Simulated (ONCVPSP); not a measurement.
**Pseudopotential generation for Cm: ONCV, PBE**

Aim: build the potential from the settings below, then test how well it stands in for the atom: other configurations, scattering, ghost states and the plane-wave cutoff that it needs.

The numbers are computed with ONCVPSP 4.0.1 (PBE, scalar-relativistic, spin-unpolarised reference atom).

## (1) The atom and the settings

Typed settings, in words:

| Property | Result |
| --- | --- |
| element | curium (Cm, Z = 96) |
| type | optimised norm-conserving Vanderbilt (ONCV) |
| frozen core | [Xe] 4f14 5d10 |
| valence charge | 18 |
| reference configuration | 5f7 6s2 6p6 6d1 7s1.5 7p0.5 |
| partial waves | 6s+7s: rc 2.05 bohr, ncon 3, nbas 7, qcut 6.4 1/bohr, 2 projectors; 6p+7p: rc 2.45 bohr, ncon 3, nbas 6, qcut 4.5 1/bohr, 2 projectors; 6d: rc 2.55 bohr, ncon 4, nbas 8, qcut 4.1 1/bohr, 2 projectors, debl 1.8 Ha; 5f: rc 1.65 bohr, ncon 5, nbas 10, qcut 11.9 1/bohr, 2 projectors, debl 3.9 Ha |
| local potential | polynomial inside 1.65 bohr (lpopt 5, dvloc0 4 Ha) |
| core correction | not asked for |

The nodes and maxima of the atom's own shells, from an earlier all-electron run, set the scale for the radii.

All-electron outer shells of the reference configuration (PBE, scalar-relativistic, ld1.x):

```json
{"shell": "5p", "level (eV)": "-248.30", "outermost node (bohr)": "0.38", "outermost maximum (bohr)": "0.65"}
{"shell": "5d", "level (eV)": "-121.85", "outermost node (bohr)": "0.40", "outermost maximum (bohr)": "0.73"}
{"shell": "6s", "level (eV)": "-56.87", "outermost node (bohr)": "0.72", "outermost maximum (bohr)": "1.23"}
{"shell": "6p", "level (eV)": "-26.76", "outermost node (bohr)": "0.82", "outermost maximum (bohr)": "1.49"}
{"shell": "5f", "level (eV)": "-7.60", "outermost node (bohr)": "0.40", "outermost maximum (bohr)": "0.91"}
{"shell": "7s", "level (eV)": "-5.03", "outermost node (bohr)": "1.60", "outermost maximum (bohr)": "3.23"}
{"shell": "6d", "level (eV)": "-2.62", "outermost node (bohr)": "0.98", "outermost maximum (bohr)": "2.22"}
{"shell": "7p", "level (eV)": "-1.48", "outermost node (bohr)": "2.05", "outermost maximum (bohr)": "4.70"}
```

## (2) The generation run

File Cm.dat:

```
# ATOM AND REFERENCE CONFIGURATION
# atsym  z   nc   nv     iexc    psfile
  Cm 96.00   13    6        4      upf
#
#   n    l    f
    1    0    2.00
    2    0    2.00
    2    1    6.00
    3    0    2.00
    3    1    6.00
    3    2   10.00
    4    0    2.00
    4    1    6.00
    4    2   10.00
    4    3   14.00
    5    0    2.00
    5    1    6.00
    5    2   10.00
    5    3    7.00
    6    0    2.00
    6    1    6.00
    6    2    1.00
    7    0    1.50
    7    1    0.50
#
# PSEUDOPOTENTIAL AND OPTIMIZATION
# lmax
    3
#
#   l,   rc,      ep,       ncon, nbas, qcut
    0    2.05    0.00    3    7    6.40
    1    2.45    0.00    3    6    4.50
    2    2.55    0.00    4    8    4.10
    3    1.65    0.00    5   10   11.90
#
# LOCAL POTENTIAL
# lloc, lpopt,  rc(5),   dvloc0
    4    5    1.65    4.00
#
# VANDERBILT-KLEINMAN-BYLANDER PROJECTORs
# l, nproj, debl
    0    2    0.70
    1    2    0.80
    2    2    1.80
    3    2    3.90
#
# MODEL CORE CHARGE
# icmod, fcfact, rcfact
    0    0.00    0.00
#
# LOG DERIVATIVE ANALYSIS
# epsh1, epsh2, depsh
   -4.00    5.00    0.02
#
# OUTPUT GRID
# rlmax, drl
    6.00    0.01
#
# TEST CONFIGURATIONS
# ncnf
    4
# nvcnf
#   n    l    f
    6
    5    3    7.00
    6    0    2.00
    6    1    6.00
    6    2    1.00
    7    0    2.00
    7    1    0.00
#
    6
    5    3    7.00
    6    0    2.00
    6    1    6.00
    6    2    1.00
    7    0    1.00
    7    1    0.00
#
    6
    5    3    7.00
    6    0    2.00
    6    1    6.00
    6    2    1.00
    7    0    0.00
    7    1    0.00
#
    6
    5    3    7.00
    6    0    1.00
    6    1    6.00
    6    2    1.00
    7    0    2.00
    7    1    0.00
#
```

The run is started by

```sh
$ oncvpsp.x < Cm.dat > Cm.out
```

Output in Cm.out (without the consistency checks and plot data):

```text
ONCVPSP  (Optimized Norm-Conservinng Vanderbilt PSeudopotential)
scalar-relativistic version 4.0.1

#   n    l    f        energy (Ha)
    1    0    2.00    -4.7401744E+03
    2    0    2.00    -9.0112576E+02
    2    1    6.00    -7.3591624E+02
    3    0    2.00    -2.3074866E+02
    3    1    6.00    -1.8539694E+02
    3    2   10.00    -1.4886219E+02
    4    0    2.00    -6.0384658E+01
    4    1    6.00    -4.5611351E+01
    4    2   10.00    -3.1715986E+01
    4    3   14.00    -1.7313211E+01
    5    0    2.00    -1.3785721E+01
    5    1    6.00    -9.1247661E+00
    5    2   10.00    -4.4778670E+00
    5    3    7.00    -2.7947914E-01
    6    0    2.00    -2.0899101E+00
    6    1    6.00    -9.8342860E-01
    6    2    1.00    -9.6411020E-02
    7    0    1.50    -1.8496950E-01
    7    1    0.50    -5.4429777E-02

Reference configufation results
  iterations    32
  all-electron total energy (Ha)   -3.12255921D+04

Begin loop to  construct optimized pseudo wave functions
and semi-local pseudopoentials for all angular momenta

Calculating optimized projector #   1

 for l=   0

    Fraction of norm inside rc  0.937921
    Optimizing pswf for qcut=   6.40 a_B^-1,  ecut=  20.49 Ha
    Residual kinetic energy error=  8.47D-07 Ha

    Energy error per electron        Cutoff
         Ha          eV             Ha
         0.01000     0.27211       10.75
         0.00100     0.02721       13.88
         0.00010     0.00272       16.22
         0.00001     0.00027       18.46

Calculating optimized projector #   2

 for l=   0

    Fraction of norm inside rc  0.059536
    Optimizing pswf for qcut=   6.40 a_B^-1,  ecut=  20.49 Ha
    Residual kinetic energy error=  3.98D-07 Ha

    Energy error per electron        Cutoff
         Ha          eV             Ha
         0.01000     0.27211        8.67
         0.00100     0.02721       12.71
         0.00010     0.00272       15.52
         0.00001     0.00027       17.89

Calculating optimized projector #   1

 for l=   1

    Fraction of norm inside rc  0.906242
    Optimizing pswf for qcut=   4.50 a_B^-1,  ecut=  10.12 Ha
    Residual kinetic energy error=  6.50D-06 Ha

    Energy error per electron        Cutoff
         Ha          eV             Ha
         0.01000     0.27211        4.42
         0.00100     0.02721        5.64
         0.00010     0.00272        6.84
         0.00001     0.00027        7.98

Calculating optimized projector #   2

 for l=   1

    Fraction of norm inside rc  0.028962
    Optimizing pswf for qcut=   4.50 a_B^-1,  ecut=  10.12 Ha
    Residual kinetic energy error=  4.76D-06 Ha

    Energy error per electron        Cutoff
         Ha          eV             Ha
         0.01000     0.27211        2.86
         0.00100     0.02721        4.40
         0.00010     0.00272        5.55
         0.00001     0.00027        8.75

   Wellstate for l =  2  n =  8
     eigenvalue =   1.7036
     asymptotic potential =   2.2036
     half-point radius =  4.7439

Calculating optimized projector #   1

 for l=   2

    Fraction of norm inside rc  0.417317
    Optimizing pswf for qcut=   4.10 a_B^-1,  ecut=   8.41 Ha
    Residual kinetic energy error=  4.31D-06 Ha

    Energy error per electron        Cutoff
         Ha          eV             Ha
         0.01000     0.27211        4.07
         0.00100     0.02721        5.63
         0.00010     0.00272        6.88
         0.00001     0.00027        8.00

Calculating optimized projector #   2

 for l=   2

    Fraction of norm inside rc  0.151684
    Optimizing pswf for qcut=   4.10 a_B^-1,  ecut=   8.41 Ha
    Residual kinetic energy error=  1.31D-04 Ha

    Energy error per electron        Cutoff
         Ha          eV             Ha
         0.01000     0.27211        5.23
         0.00100     0.02721        6.81
         0.00010     0.00272        9.63
         0.00001     0.00027       28.48

   Wellstate for l =  3  n =  7
     eigenvalue =   3.6205
     asymptotic potential =   4.1205
     half-point radius =  2.9067

Calculating optimized projector #   1

 for l=   3

    Fraction of norm inside rc  0.815515
    Optimizing pswf for qcut=  11.91 a_B^-1,  ecut=  70.92 Ha
    Residual kinetic energy error=  1.44D-07 Ha

    Energy error per electron        Cutoff
         Ha          eV             Ha
         0.01000     0.27211       43.37
         0.00100     0.02721       51.55
         0.00010     0.00272       58.04
         0.00001     0.00027       63.14

Calculating optimized projector #   2

 for l=   3

    Fraction of norm inside rc  0.162577
    Optimizing pswf for qcut=  11.91 a_B^-1,  ecut=  70.92 Ha
    Residual kinetic energy error=  2.29D-06 Ha

    Energy error per electron        Cutoff
         Ha          eV             Ha
         0.01000     0.27211       45.25
         0.00100     0.02721       54.68
         0.00010     0.00272       61.71
         0.00001     0.00027       67.54

Construct Vanderbilt / Kleinmman-Bylander projectors

B matrix Hermiticity error, ll=   0
   1   2    2.1732E-04

  Orthonormal projector coefficients  6.3121E+00 -4.0792E-01

B matrix Hermiticity error, ll=   1
   1   2    5.0952E-05

  Orthonormal projector coefficients  2.2428E+00  5.0533E-01

B matrix Hermiticity error, ll=   2
   1   2   -1.1631E-04

  Orthonormal projector coefficients  1.8289E+00  4.0794E-01

B matrix Hermiticity error, ll=   3
   1   2   -7.5504E-04

  Orthonormal projector coefficients -1.2703E+01 -3.7556E+00

Pseudoatom total energy  -96.034834

Diagnostic tests using Vanderbilt-Kleinman-Bylander pseudopotentials
  1 or more projectors used as specified by nproj input data

   l    rcore       rmatch      e in        delta e   norm test  slope test

   0   2.0547039   2.1170891  -2.0899101  -0.0000011   1.0002297   1.0002238
   0   2.0547039   2.1170891  -0.1849695   0.0000025   1.0000311   1.0000257

   1   2.4586045   2.5332530  -0.9834286   0.0000087   1.0001239   1.0001333
   1   2.4586045   2.5332530  -0.0544298   0.0000011   1.0000353   1.0000234

   2   2.5637432   2.6415840  -0.0964110   0.0000006   1.0000307   1.0000345
   2   2.5637432   2.6415840   1.7035890   0.0000197   1.0002146   1.0002146

   3   1.6566163   1.7069148  -0.2794791  -0.0000005   1.0002231   1.0002248
   3   1.6566163   1.7069148   3.6205209   0.0001396   1.0002462   1.0002462

 Testing for bound ghosts
   n   l    E NL Schr. Eq   E Basis Diag.   E Cutoff

   1   0       -2.089911       -2.089899     45.12
   2   0       -0.184967       -0.152718     45.12

   2   1       -0.983420       -0.983385     25.84
   3   1       -0.054429       -0.003671     25.84

   3   2       -0.096410       -0.092283     52.29

   4   3       -0.279480       -0.278683    222.74

 Testing for highly-localized positive-energy ghosts
       l    <radius>/rc     E Basis Diag.   E Cutoff

Test configuration 0

   n   l     f        eae           eps        diff
   1   0  2.0000-4740.17442138
   2   0  2.0000 -901.12575604
   2   1  6.0000 -735.91623601
   3   0  2.0000 -230.74865854
   3   1  6.0000 -185.39693534
   3   2 10.0000 -148.86219141
   4   0  2.0000  -60.38465816
   4   1  6.0000  -45.61135088
   4   2 10.0000  -31.71598575
   4   3 14.0000  -17.31321146
   5   0  2.0000  -13.78572105
   5   1  6.0000   -9.12476610
   5   2 10.0000   -4.47786703
   5   3  7.0000   -0.27947914   -0.27947962   -4.82D-07
   6   0  2.0000   -2.08991010   -2.08991119   -1.09D-06
   6   1  6.0000   -0.98342860   -0.98341990    8.70D-06
   6   2  1.0000   -0.09641102   -0.09641046    5.64D-07
   7   0  1.5000   -0.18496950   -0.18496697    2.53D-06
   7   1  0.5000   -0.05442978   -0.05442872    1.06D-06

    Total energies and differences
      AE_ref= -3.12255921D+04  AE_tst= -3.12255921D+04  dif=  0.00D+00
      PS_ref= -9.60348336D+01  PS_tst= -9.60348336D+01  dif=  2.67D-11
      PSP excitation error= -2.67D-11

Test configuration 1

   n   l     f        eae           eps        diff
   1   0  2.0000-4740.14456048
   2   0  2.0000 -901.09617575
   2   1  6.0000 -735.88666350
   3   0  2.0000 -230.71916130
   3   1  6.0000 -185.36743884
   3   2 10.0000 -148.83270103
   4   0  2.0000  -60.35510509
   4   1  6.0000  -45.58179679
   4   2 10.0000  -31.68643659
   4   3 14.0000  -17.28367390
   5   0  2.0000  -13.75614870
   5   1  6.0000   -9.09517914
   5   2 10.0000   -4.44826456
   5   3  7.0000   -0.24988151   -0.24986689    1.46D-05
   6   0  2.0000   -2.05989006   -2.05989771   -7.66D-06
   6   1  6.0000   -0.95364642   -0.95372639   -8.00D-05
   6   2  1.0000   -0.07374954   -0.07376188   -1.23D-05
   7   0  2.0000   -0.16635620   -0.16635085    5.36D-06

    Total energies and differences
      AE_ref= -3.12255921D+04  AE_tst= -3.12256561D+04  dif= -6.39D-02
      PS_ref= -9.60348336D+01  PS_tst= -9.60987986D+01  dif= -6.40D-02
      PSP excitation error=  3.64D-05

Test configuration 2

   n   l     f        eae           eps        diff
   1   0  2.0000-4740.38169311
   2   0  2.0000 -901.33230017
   2   1  6.0000 -736.12279464
   3   0  2.0000 -230.95495246
   3   1  6.0000 -185.60323064
   3   2 10.0000 -149.06846491
   4   0  2.0000  -60.59098764
   4   1  6.0000  -45.81767896
   4   2 10.0000  -31.92229946
   4   3 14.0000  -17.51950372
   5   0  2.0000  -13.99198447
   5   1  6.0000   -9.33104959
   5   2 10.0000   -4.68413929
   5   3  7.0000   -0.48560175   -0.48583445   -2.33D-04
   6   0  2.0000   -2.29636862   -2.29650116   -1.33D-04
   6   1  6.0000   -1.18986085   -1.18982734    3.35D-05
   6   2  1.0000   -0.28776700   -0.28769960    6.74D-05
   7   0  1.0000   -0.36333840   -0.36333793    4.68D-07

    Total energies and differences
      AE_ref= -3.12255921D+04  AE_tst= -3.12253936D+04  dif=  1.99D-01
      PS_ref= -9.60348336D+01  PS_tst= -9.58361815D+01  dif=  1.99D-01
      PSP excitation error= -1.20D-04

Test configuration 3

   n   l     f        eae           eps        diff
   1   0  2.0000-4740.65808961
   2   0  2.0000 -901.60723908
   2   1  6.0000 -736.39774501
   3   0  2.0000 -231.22917734
   3   1  6.0000 -185.87745222
   3   2 10.0000 -149.34267322
   4   0  2.0000  -60.86531688
   4   1  6.0000  -46.09200579
   4   2 10.0000  -32.19659781
   4   3 14.0000  -17.79373307
   5   0  2.0000  -14.26617465
   5   1  6.0000   -9.60530148
   5   2 10.0000   -4.95844782
   5   3  7.0000   -0.75912381   -0.75958159   -4.58D-04
   6   0  2.0000   -2.57127841   -2.57148450   -2.06D-04
   6   1  6.0000   -1.46269050   -1.46243984    2.51D-04
   6   2  1.0000   -0.53375787   -0.53354230    2.16D-04

    Total energies and differences
      AE_ref= -3.12255921D+04  AE_tst= -3.12249220D+04  dif=  6.70D-01
      PS_ref= -9.60348336D+01  PS_tst= -9.53643708D+01  dif=  6.70D-01
      PSP excitation error= -3.66D-04

Test configuration 4

   n   l     f        eae           eps        diff
   1   0  2.0000-4740.60489315
   2   0  2.0000 -901.54486250
   2   1  6.0000 -736.33549997
   3   0  2.0000 -231.16057648
   3   1  6.0000 -185.80881464
   3   2 10.0000 -149.27412761
   4   0  2.0000  -60.79726181
   4   1  6.0000  -46.02393212
   4   2 10.0000  -32.12832788
   4   3 14.0000  -17.72484799
   5   0  2.0000  -14.19616601
   5   1  6.0000   -9.53532142
   5   2 10.0000   -4.88650618
   5   3  7.0000   -0.66402406   -0.66547906   -1.46D-03
   6   0  1.0000   -2.46662362   -2.46770805   -1.08D-03
   6   1  6.0000   -1.33103741   -1.33336744   -2.33D-03
   6   2  1.0000   -0.36548087   -0.36459854    8.82D-04
   7   0  2.0000   -0.41077256   -0.41090298   -1.30D-04

    Total energies and differences
      AE_ref= -3.12255921D+04  AE_tst= -3.12234017D+04  dif=  2.19D+00
      PS_ref= -9.60348336D+01  PS_tst= -9.38414304D+01  dif=  2.19D+00
      PSP excitation error= -2.94D-03
```

Run time: 8.2 s. Hardware: 1 thread of Intel Xeon Platinum 8488C, shared host.

All-electron and pseudo partial waves u(r) = r·R(r), from the program's wave files:

```csv
r (bohr),6s AE,6s PS
0.128,-0.1872,0.0477
0.255,0.3776,0.1134
0.382,-0.2791,0.2096
0.510,-0.5846,0.3398
0.638,-0.2971,0.4943
0.765,0.1954,0.6541
0.893,0.6282,0.7998
1.020,0.9031,0.9096
1.148,1.0299,0.9719
1.275,1.0446,0.9816
1.402,0.9887,0.9439
1.530,0.8930,0.8690
1.658,0.7808,0.7712
1.785,0.6675,0.6649
1.912,0.5607,0.5604
2.040,0.4640,0.4639
2.168,0.3798,0.3798
2.295,0.3088,0.3088
2.422,0.2494,0.2493
2.550,0.1999,0.1999
2.678,0.1596,0.1595
2.805,0.1271,0.1270
2.932,0.1009,0.1009
3.060,0.0798,0.0797
3.188,0.0629,0.0629
3.315,0.0496,0.0496
```

## (3) Transferability, from the output's test configurations

Excitation and ionisation energies from 5f7 6s2 6p6 6d1 7s1.5 7p0.5, with the error of the potential.

| valence configuration | charge | ΔE all-electron (eV) | error AE − PS (meV) |
| --- | --- | --- | --- |
| 5f7 6s2 6p6 6d1 7s2 7p0 | 0 | -1.740 | +1.0 |
| 5f7 6s2 6p6 6d1 7s1 7p0 | +1 | 5.402 | -3.3 |
| 5f7 6s2 6p6 6d1 7s0 7p0 | +2 | 18.234 | -10.0 |
| 5f7 6s1 6p6 6d1 7s2 7p0 | +1 | 59.606 | -80 |

## (4) Logarithmic derivatives

Taken from the files of the generation run. The phase is arctan(r·R′/R) of the radial function R, unwrapped, with energies in Ha. A pole is an energy at which the radial function vanishes at the test radius. The pseudo phase is shifted by a multiple of π to meet the all-electron one at the reference energy. Levels narrower than the energy grid can be missing from the poles. The last column is the largest difference on the grid between −0.5 and +0.5 Ha.

```tsv
channel	radius (bohr)	reference (Ha)	poles AE	poles PS	window around the reference with phases within 0.05 rad (Ha)	largest difference near zero (rad)
s	2.08	-0.18	-1.73, 4.89	-1.73, 4.58	the whole range	0.000
p	2.49	-0.05	-0.68, 3.74	-0.68, 3.42	below 3.9	0.000
d	2.59	-0.10	0.72, 4.95	0.72, 4.73	the whole range	0.000
f	1.68	-0.28	0.36	0.36	the whole range	0.000
```

Phases (rad) along the scan:

```csv
E (Ha),d AE,d PS,s AE,s PS
-3.98,1.407,1.407,1.277,1.277
-3.50,1.393,1.393,1.208,1.208
-3.02,1.375,1.374,1.042,1.042
-2.54,1.350,1.350,0.127,0.127
-2.06,1.314,1.314,-1.369,-1.369
-1.58,1.255,1.254,-1.621,-1.621
-1.10,1.133,1.133,-1.734,-1.734
-0.62,0.732,0.732,-1.834,-1.834
-0.14,-0.848,-0.848,-1.966,-1.966
0.34,-1.424,-1.424,-2.216,-2.217
0.82,-1.598,-1.598,-2.849,-2.852
1.30,-1.727,-1.727,-3.811,-3.817
1.78,-1.933,-1.933,-4.257,-4.263
2.26,-2.793,-2.799,-4.439,-4.445
2.74,-4.207,-4.215,-4.535,-4.541
3.22,-4.491,-4.497,-4.595,-4.603
3.70,-4.593,-4.601,-4.638,-4.647
4.18,-4.651,-4.660,-4.672,-4.684
4.66,-4.691,-4.706,-4.700,-4.719
```

## (5) Convergence and ghost test

From the same output: the cutoffs (Ha) at which the residual kinetic energy of the hardest occupied pseudo-wave falls to 1 and 0.1 mHa per electron are 52 Ha and 58 Ha.

The program's own ghost test: no bound ghost flagged; no localised positive-energy state flagged.

Cutoff (Ha) at which the first wave of each channel reaches a given error (Ha per electron):

```csv
error,s,p,d,f
1.0e-02,10.7,4.4,4.1,43.4
3.2e-03,12.6,5.0,4.9,47.6
1.0e-03,13.9,5.6,5.6,51.5
3.2e-04,15.2,6.3,6.3,55.1
1.0e-04,16.2,6.8,6.9,58.0
3.2e-05,17.3,7.4,7.4,60.9
1.0e-05,18.5,8.0,8.0,63.1
```

## (6) Outcome

```
                                                quantity                                 value
  cutoffs for 1 and 0.1 mHa per electron, occupied waves                       52 Ha and 58 Ha
                                            bound ghosts                            none found
                                          GHOST(+) flags                    none at low energy
                            largest test error (AE − PS)  -80 meV, for 5f7 6s1 6p6 6d1 7s2 7p0
largest phase difference near zero energy, channels read                             0.000 rad
```

In words: By total energies transferability is fair: the largest error is 80 meV on 59.6 eV, for 5f7 6s1 6p6 6d1 7s2 7p0. That test lies far up in energy; among those under 40 eV, nearer to bonding, the largest error is 10.0 meV. It counts as hard, with 52 Ha needed at the looser tolerance. At the looser tolerance the 5f wave is the slowest; 6s needs 14 Ha. It is free of bound ghosts as far as tested. Near zero energy the phases of the channels with partial waves agree within 0.001 rad. All of this concerns the isolated atom, not yet a solid.
